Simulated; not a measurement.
# Sn2SeS: the cost of one run

Program: an electronic-structure code. Level of theory: DFT PBE+D3(BJ), scalar-relativistic, plane waves, PAW. These are calculated values, not measurements.

## (1) The system as given

The structure is orthorhombic, space group Pmn2_1 (No. 31). The conventional cell has a = 4.123 Å, b = 11.237 Å, c = 4.388 Å, α = 90.00°, β = 90.00°, γ = 90.00°. Sn (site symmetry m) has 3 S at 2.65 to 2.79 Å as nearest neighbours. Around Sn (site symmetry m) lie 3 Se at 2.65 to 2.79 Å. Around S (site symmetry m) lie 3 Sn at 2.65 to 2.79 Å. Se (site symmetry m) is surrounded by 3 Sn at 2.65 to 2.79 Å.

As a file:

```xyz
8
Lattice="11.2369 0.0000 0.0000 0.0000 4.1228 0.0000 0.0000 0.0000 4.3885" Properties=species:S:1:pos:R:3 pbc="T T T"
Sn    1.3821    1.0307    0.3994
Sn    4.2363    3.0921    2.5936
Sn    7.0006    1.0307    1.7949
Sn    9.8548    3.0921    3.9891
S     4.0116    1.0307    0.0702
S     1.6069    3.0921    2.2645
Se    9.6300    1.0307    2.1240
Se    7.2253    3.0921    4.3183
```

(A quick probe on a coarse mesh, which set the mesh and smearing, is not shown.)

## (3) A loose first relaxation

Contents of input.yaml:

```yaml
crystal:
  lattice:
    - [11.23690714, 0.0, 0.0]
    - [0.0, 4.1228232, 0.0]
    - [0.0, 0.0, 4.38849438]
  atoms:
    - { symbol: Sn, position: [0.123, 0.25, 0.091] }
    - { symbol: Sn, position: [0.377, 0.75, 0.591] }
    - { symbol: Sn, position: [0.623, 0.25, 0.409] }
    - { symbol: Sn, position: [0.877, 0.75, 0.909] }
    - { symbol: S, position: [0.357, 0.25, 0.016] }
    - { symbol: S, position: [0.143, 0.75, 0.516] }
    - { symbol: Se, position: [0.857, 0.25, 0.484] }
    - { symbol: Se, position: [0.643, 0.75, 0.984] }
basis:
  ecutwfc: 420
kpoints:
  mp_grid: { grid: [2, 6, 4] }
hamiltonian:
  xc: pbe
  dispersion: d3bj
scf:
  occupations: { method: gaussian, width: 0.1 }
output:
  forces: true
  stress: true
  eigenvalues: true
relax:
  adjacent_minimum: "off"
  f_tol: 0.05
  max_steps: 80
  cell: { stress_tol: 0.5 }
```

Launch:

```
$ dft run input.yaml --threads 2 --pin off --max-ram 5120MiB --backend cpu --events-out ev --progress --plain --runs-dir out
```

Q: Estimate wall time and peak memory on 2 threads of Arm Neoverse V1, shared host.

About 72 s, with a peak of 0.58 GiB.
